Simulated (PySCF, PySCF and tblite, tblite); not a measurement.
# C6H10N2O: conformers and averaged spectra, part 2 of 2

PySCF and tblite. Atoms count from 0.

## 7. Couplings, conformer 1: B3LYP/6-31G*+pcJ-1

The job: settings as JSON, then the geometry in Å.

```
{"job": {"xc": "B3LYP", "basis": {"default": "6-31G*", "H": "pcJ-1"}, "nuclei": ["H", "F", "P", "Si", "B"], "kind": "j"}, "charge": 0, "multiplicity": 1}
C      3.483865    -0.192205     0.453875
C      2.066651     0.214740     0.367903
N      1.531766     1.309184     0.792670
N      0.213925     1.251239     0.500130
C      0.003402     0.123059    -0.090741
C     -1.287520    -0.405318    -0.606249
C     -1.833362     0.540330    -1.677831
C     -2.278278    -0.546350     0.550982
O      1.145114    -0.595230    -0.211036
H      4.043661     0.593874     0.949938
H      3.885995    -0.358053    -0.544419
H      3.572587    -1.120091     1.016812
H     -1.089640    -1.388467    -1.046094
H     -1.976756     1.529774    -1.252332
H     -2.785749     0.170091    -2.048763
H     -1.141423     0.618547    -2.513376
H     -3.230886    -0.916819     0.180866
H     -1.902420    -1.240461     1.299286
H     -2.430734     0.421409     1.020905
```

Log:

```text
coarse grid: 15928 points
cycle   1  E = -419.3481361234  dE =  1.460e+00  |g| = 6.753e-01  |ddm| = 4.040e+00
cycle   2  E = -419.2653912401  dE =  8.274e-02  |g| = 9.338e-01  |ddm| = 1.228e+00
cycle   3  E = -419.4473345689  dE = -1.819e-01  |g| = 1.549e-01  |ddm| = 7.380e-01
cycle   4  E = -419.4514563578  dE = -4.122e-03  |g| = 7.839e-02  |ddm| = 1.783e-01
cycle   5  E = -419.4527524154  dE = -1.296e-03  |g| = 2.325e-02  |ddm| = 7.639e-02
cycle   6  E = -419.4528550736  dE = -1.027e-04  |g| = 5.306e-03  |ddm| = 1.882e-02
cycle   7  E = -419.4528613353  dE = -6.262e-06  |g| = 1.088e-03  |ddm| = 5.477e-03
final grid: 154160 points
cycle   8  E = -419.3812326781  dE = -4.534e-05  |g| = 7.814e-03  |ddm| = 2.430e-02
cycle   9  E = -419.3812223957  dE =  1.028e-05  |g| = 1.038e-02  |ddm| = 1.418e-02
cycle  10  E = -419.3812471022  dE = -2.471e-05  |g| = 2.095e-03  |ddm| = 8.710e-03
cycle  11  E = -419.3812479738  dE = -8.716e-07  |g| = 4.289e-04  |ddm| = 1.836e-03
cycle  12  E = -419.3812480094  dE = -3.554e-08  |g| = 1.787e-04  |ddm| = 5.160e-04
cycle  13  E = -419.3812480159  dE = -6.501e-09  |g| = 5.158e-05  |ddm| = 1.692e-04
cycle  14  E = -419.3812480164  dE = -5.723e-10  |g| = 8.062e-06  |ddm| = 4.939e-05
converged SCF energy = -419.3812480164

Indirect spin-spin couplings (Hz)
  i      j    bonds     total        FC       PSO       DSO        SD
  9 H   10 H    2    -14.774   -14.233     2.183    -2.725         -
  9 H   11 H    2    -14.768   -14.226     2.183    -2.725         -
  9 H   12 H    6     -0.313    -0.007     0.653    -0.958         -
  9 H   13 H    7     -0.208    -0.003     0.415    -0.619         -
  9 H   14 H    7     -0.221     0.031     0.567    -0.819         -
  9 H   15 H    7     -0.177     0.004     0.358    -0.539         -
  9 H   16 H    7     -0.221     0.032     0.567    -0.819         -
  9 H   17 H    7     -0.176     0.004     0.358    -0.538         -
  9 H   18 H    7     -0.208    -0.003     0.414    -0.619         -
 10 H   11 H    2    -18.519   -18.126     2.173    -2.567         -
 10 H   13 H    7     -0.177     0.007     0.359    -0.543         -
 10 H   17 H    7     -0.199    -0.015     0.392    -0.577         -
 10 H   18 H    7     -0.260    -0.009     0.533    -0.784         -
 11 H   13 H    7     -0.260    -0.009     0.533    -0.784         -
 11 H   15 H    7     -0.199    -0.014     0.392    -0.577         -
 11 H   18 H    7     -0.177     0.007     0.359    -0.543         -
 12 H   13 H    3     13.817    14.647     1.823    -2.653         -
 12 H   14 H    3      3.640     3.683     0.272    -0.315         -
 12 H   15 H    3      3.975     3.948     0.139    -0.112         -
 12 H   16 H    3      3.639     3.682     0.272    -0.316         -
 12 H   17 H    3      3.976     3.949     0.139    -0.112         -
 12 H   18 H    3     13.815    14.645     1.823    -2.653         -
 13 H   14 H    2    -13.311   -12.830     2.024    -2.505         -
 13 H   15 H    2    -14.129   -13.696     1.944    -2.376         -
 13 H   16 H    4     -0.436    -0.291     0.346    -0.491         -
 13 H   17 H    4     -0.725    -0.270     1.066    -1.521         -
 13 H   18 H    4      0.179    -0.273    -1.018     1.470         -
 14 H   15 H    2    -13.585   -13.103     2.059    -2.541         -
 14 H   16 H    4      0.245    -0.170    -0.957     1.372         -
 14 H   17 H    4     -0.355     0.086     1.041    -1.482         -
 14 H   18 H    4     -0.435    -0.291     0.346    -0.490         -
 15 H   16 H    4     -0.354     0.087     1.041    -1.482         -
 15 H   17 H    4      2.757     3.245     1.280    -1.768         -
 15 H   18 H    4     -0.725    -0.270     1.067    -1.521         -
 16 H   17 H    2    -13.593   -13.111     2.059    -2.541         -
 16 H   18 H    2    -13.325   -12.845     2.023    -2.503         -
 17 H   18 H    2    -14.130   -13.697     1.944    -2.377         -
```

Run time: 41 s. Hardware: 1 thread of Intel Xeon at 2.80GHz, shared host; peak memory 1.1 GiB.

In short: HOMO -7.00 eV, LUMO -0.05 eV; dipole 3.25 D.

## 8. Couplings, conformer 2: B3LYP/6-31G*+pcJ-1

The job: settings as JSON, then the geometry in Å.

```
{"job": {"xc": "B3LYP", "basis": {"default": "6-31G*", "H": "pcJ-1"}, "nuclei": ["H", "F", "P", "Si", "B"], "kind": "j"}, "charge": 0, "multiplicity": 1}
C      3.318755     0.140752    -0.205710
C      1.989497    -0.483939    -0.050091
N      1.724377    -1.706471     0.264570
N      0.377907    -1.829053     0.290275
C     -0.115413    -0.675596    -0.010173
C     -1.550256    -0.304376    -0.112515
C     -1.863217     0.157692    -1.537048
C     -1.874005     0.790619     0.905778
O      0.858369     0.237343    -0.241724
H      4.080476    -0.605662    -0.006300
H      3.425105     0.971243     0.490474
H      3.435061     0.524768    -1.218028
H     -2.123333    -1.206282     0.118467
H     -1.641950    -0.632554    -2.250767
H     -1.268890     1.033478    -1.789044
H     -2.915677     0.416270    -1.620480
H     -2.926332     1.055727     0.843072
H     -1.661757     0.446141     1.915331
H     -1.278524     1.679150     0.706391
```

Log:

```text
coarse grid: 15928 points
cycle   1  E = -419.3507230507  dE =  1.462e+00  |g| = 6.708e-01  |ddm| = 4.046e+00
cycle   2  E = -419.2731226453  dE =  7.760e-02  |g| = 9.206e-01  |ddm| = 1.209e+00
cycle   3  E = -419.4490026880  dE = -1.759e-01  |g| = 1.472e-01  |ddm| = 7.136e-01
cycle   4  E = -419.4526262994  dE = -3.624e-03  |g| = 7.670e-02  |ddm| = 1.697e-01
cycle   5  E = -419.4538785782  dE = -1.252e-03  |g| = 2.336e-02  |ddm| = 7.764e-02
cycle   6  E = -419.4539813456  dE = -1.028e-04  |g| = 5.733e-03  |ddm| = 1.895e-02
cycle   7  E = -419.4539885517  dE = -7.206e-06  |g| = 1.006e-03  |ddm| = 5.644e-03
final grid: 154160 points
cycle   8  E = -419.3822687743  dE = -4.739e-05  |g| = 7.872e-03  |ddm| = 2.829e-02
cycle   9  E = -419.3822592436  dE =  9.531e-06  |g| = 1.026e-02  |ddm| = 1.435e-02
cycle  10  E = -419.3822835000  dE = -2.426e-05  |g| = 2.095e-03  |ddm| = 8.637e-03
cycle  11  E = -419.3822843721  dE = -8.721e-07  |g| = 4.118e-04  |ddm| = 1.817e-03
cycle  12  E = -419.3822844058  dE = -3.365e-08  |g| = 1.693e-04  |ddm| = 5.230e-04
cycle  13  E = -419.3822844116  dE = -5.850e-09  |g| = 5.063e-05  |ddm| = 1.608e-04
cycle  14  E = -419.3822844122  dE = -5.374e-10  |g| = 7.579e-06  |ddm| = 4.477e-05
converged SCF energy = -419.3822844122

Indirect spin-spin couplings (Hz)
  i      j    bonds     total        FC       PSO       DSO        SD
  9 H   10 H    2    -14.778   -14.239     2.176    -2.715         -
  9 H   11 H    2    -14.798   -14.259     2.176    -2.714         -
  9 H   12 H    6     -0.270     0.055     0.664    -0.990         -
  9 H   13 H    7     -0.195     0.003     0.405    -0.603         -
  9 H   14 H    7     -0.214    -0.003     0.445    -0.656         -
  9 H   15 H    7     -0.267     0.003     0.611    -0.881         -
  9 H   16 H    7     -0.266     0.003     0.611    -0.881         -
  9 H   17 H    7     -0.195     0.003     0.404    -0.602         -
  9 H   18 H    7     -0.214    -0.003     0.444    -0.655         -
 10 H   11 H    2    -18.502   -18.111     2.166    -2.558         -
 10 H   12 H    6     -0.335    -0.014     0.661    -0.982         -
 10 H   13 H    7     -0.227    -0.013     0.468    -0.682         -
 11 H   12 H    6     -0.335    -0.014     0.661    -0.982         -
 11 H   17 H    7     -0.228    -0.014     0.469    -0.683         -
 12 H   13 H    3      3.711     3.690     0.154    -0.133         -
 12 H   14 H    3     13.781    14.611     1.825    -2.655         -
 12 H   15 H    3      3.812     3.853     0.272    -0.312         -
 12 H   16 H    3      3.795     3.836     0.273    -0.314         -
 12 H   17 H    3      3.727     3.705     0.153    -0.131         -
 12 H   18 H    3     13.781    14.611     1.824    -2.654         -
 13 H   14 H    2    -13.610   -13.192     1.933    -2.352         -
 13 H   15 H    2    -13.965   -13.481     2.052    -2.536         -
 13 H   16 H    4     -0.410     0.032     1.044    -1.487         -
 13 H   17 H    4      2.705     3.193     1.278    -1.766         -
 13 H   18 H    4     -0.697    -0.246     1.059    -1.510         -
 14 H   15 H    2    -13.670   -13.230     1.985    -2.424         -
 14 H   16 H    4     -0.411    -0.273     0.335    -0.472         -
 14 H   17 H    4     -0.695    -0.244     1.059    -1.511         -
 14 H   18 H    4      0.199    -0.259    -1.028     1.485         -
 15 H   16 H    4      0.224    -0.175    -0.921     1.319         -
 15 H   17 H    4     -0.413     0.029     1.044    -1.486         -
 15 H   18 H    4     -0.412    -0.273     0.338    -0.477         -
 16 H   17 H    2    -13.953   -13.468     2.052    -2.537         -
 16 H   18 H    2    -13.650   -13.210     1.986    -2.426         -
 17 H   18 H    2    -13.601   -13.182     1.933    -2.352         -
```

Wall time 41 s (1 thread of Intel Xeon at 2.80GHz, shared host); peak memory 1.1 GiB.

In short: HOMO -7.04 eV, LUMO -0.07 eV; dipole 3.45 D.

## 9. The ensemble: properties at mPW1PW91/pcSseg-1 in acetone

The job: settings as JSON, then the geometry in Å.

```
{"job": {"study": "conf", "smiles": "Cc1nnc(C(C)C)o1", "search": {"seed": 5578, "n_embed": 60, "ff_keep": 14, "window": 3.0, "nmax": 5, "temps": [180, 230, 298.15, 330, 400], "t_ref": 298.15, "order": 0.0005}, "level": {"nmr": {"xc": "mPW1PW91", "basis": "pcSseg-1", "solvent": "acetone"}, "sp": {"xc": "B3LYP", "basis": "def2-SVP", "solvent": "acetone"}, "j": {"xc": "B3LYP", "basis": {"default": "6-31G*", "H": "pcJ-1"}, "nuclei": ["H", "F", "P", "Si", "B"]}}, "kind": "conf"}, "charge": 0, "multiplicity": 1}
C      3.318755     0.140752    -0.205710
C      1.989497    -0.483939    -0.050091
N      1.724377    -1.706471     0.264570
N      0.377907    -1.829053     0.290275
C     -0.115413    -0.675596    -0.010173
C     -1.550256    -0.304376    -0.112515
C     -1.863217     0.157692    -1.537048
C     -1.874005     0.790619     0.905778
O      0.858369     0.237343    -0.241724
H      4.080476    -0.605662    -0.006300
H      3.425105     0.971243     0.490474
H      3.435061     0.524768    -1.218028
H     -2.123333    -1.206282     0.118467
H     -1.641950    -0.632554    -2.250767
H     -1.268890     1.033478    -1.789044
H     -2.915677     0.416270    -1.620480
H     -2.926332     1.055727     0.843072
H     -1.661757     0.446141     1.915331
H     -1.278524     1.679150     0.706391
```

Log:

```text
conformer  sym    E(xTB)   E(DFT)   G(298.15 K)  weight  dipole/D
    1     Cs      0.037    0.811    0.411   0.3331    4.379
    2     Cs      0.000    0.000    0.000   0.6669    4.547

mean shielding (ppm) by class
class atoms           180 K      230 K   298.15 K      330 K      400 K
  0 C  0            172.327    172.339    172.352    172.356    172.364
  1 C  1              12.12     12.297     12.481     12.549     12.664
  2 N  2            -59.234    -59.428     -59.63    -59.703     -59.83
  3 N  3            -56.412     -56.48    -56.551    -56.577    -56.621
  4 C  4              4.098      3.873      3.639      3.554      3.407
  5 C  5            154.172    154.291    154.414    154.459    154.537
  6 C  6,7          163.029    162.846    162.656    162.586    162.467
  7 O  8              7.429      6.566      5.666      5.339      4.775
  8 H  9,10,11       28.978     28.978     28.978     28.979     28.979
  9 H  12            28.364     28.377     28.391     28.397     28.405
 10 H  13,14,15      30.321     30.315      30.31     30.308     30.305
```

The search (ETKDG and KDG, MMFF94s, GFN2-xTB) embedded 60 structures, kept 2 distinct ones after the force field and 2 after xTB; 2 were carried on (window 3.0 kcal/mol at the search's own energies). Energies: B3LYP/def2-SVP in acetone with D3(BJ).

The conformers at 298 K:

```csv
no.,group,mirror pair,ΔE xTB,ΔE DFT,ΔG,weight (%),μ (D),O8–C4–C5–C6 (°),"A, B, C (GHz)"
1,Cs,no,0.04,0.81,0.41,33.3,4.38,-119,"4.07, 0.98, 0.96"
2,Cs,no,0.00,0.00,0.00,66.7,4.55,61,"3.47, 1.07, 1.00"
```

Energies in kcal/mol. ΔG holds xTB vibrations and rotation, symmetry numbers and mirror pairs.

Weights (%) by temperature:

```csv
no.,180 K,230 K,298 K,330 K,400 K
2,83.1,75.1,66.7,63.6,58.4
1,16.9,24.9,33.3,36.4,41.6
```

Other ways of weighting, at the same temperature:

```csv
scheme,2,1,mean μ (D)
DFT free energy,67,33,4.49
"DFT energy, symmetry counted",80,20,4.51
DFT energy alone,80,20,4.51
"xTB energy, symmetry counted",52,48,4.47
xTB free energy,35,65,4.44
lowest conformer only,100,0,4.55
equal weights,50,50,4.46
conformers found from three starts alone,0,100,4.38
```

Shifts against references run at the same level ($^{1}$H TMS 31.74, $^{13}$C TMS 187.0 ppm of shielding), by class of atoms, at 298 K:

```csv
atoms,environment,no. 2,no. 1,average
C4,substituted aromatic carbon next to the ring oxygen,182.4,185.2,183.3
C1,substituted aromatic carbon next to the ring oxygen,175.2,173.0,174.5
C5,sp3 CH on an aromatic ring,33.0,31.6,32.5
"C6, C7",methyl carbon,23.5,25.8,24.3
C0,methyl carbon on an aromatic ring,14.7,14.5,14.6
H12,hydrogen on an sp3 CH on an aromatic ring,3.41,3.24,3.35
"H9, H10, H11",hydrogen on a methyl carbon on an aromatic ring,2.76,2.76,2.76
"H13, H14, H15 and 3 more",hydrogen on a methyl carbon,1.41,1.47,1.43
N2,pyridine-type nitrogen of an azole,-58.8 (σ),-61.2 (σ),-59.6 (σ)
N3,pyridine-type nitrogen of an azole,-56.3 (σ),-57.1 (σ),-56.6 (σ)
O8,aromatic ring oxygen,9.2 (σ),-1.5 (σ),5.7 (σ)
```

Couplings (Hz, B3LYP/6-31G*+pcJ-1; one pair named for each class, the eight largest averages at most for each number of bonds), from conformers that hold 100 % of the weight:

```csv
pair,bonds,no. 2,no. 1,average
H9–H10,2,-16.0,-16.0,-16.0
H13–H14,2,-13.7,-13.7,-13.7
H12–H13,3,7.1,7.1,7.1
```

Effective distances for nuclear Overhauser effects, ⟨r⁻⁶⟩^(−1/6) as a mean over all pairs of two classes, so longer than the nearest pair where a class holds remote atoms (Å): H12···H13 2.61.

## 10. Outcome

What follows sums up all 2 parts.

| quantity | value |
| --- | --- |
| conformers | 2; the first in weight is no. 2 (Cs), 67 % at 298 K |
| root-mean-square dipole | 4.49 D |
| averaged $^{13}$C shifts (mPW1PW91/pcSseg-1 in acetone) | 183.3, 174.5, 32.5, 24.3, 14.6 ppm |
| averaged $^{1}$H shifts (mPW1PW91/pcSseg-1 in acetone) | 3.35, 2.76, 1.43 ppm |

What this shows: At 298 K conformer 2 holds 67 % of the ensemble (83 % at 180 K, 58 % at 400 K). Among conformers over 5 %, C4 differs by 2.8 ppm, while the average moves by 0.7 ppm from 180 to 400 K.
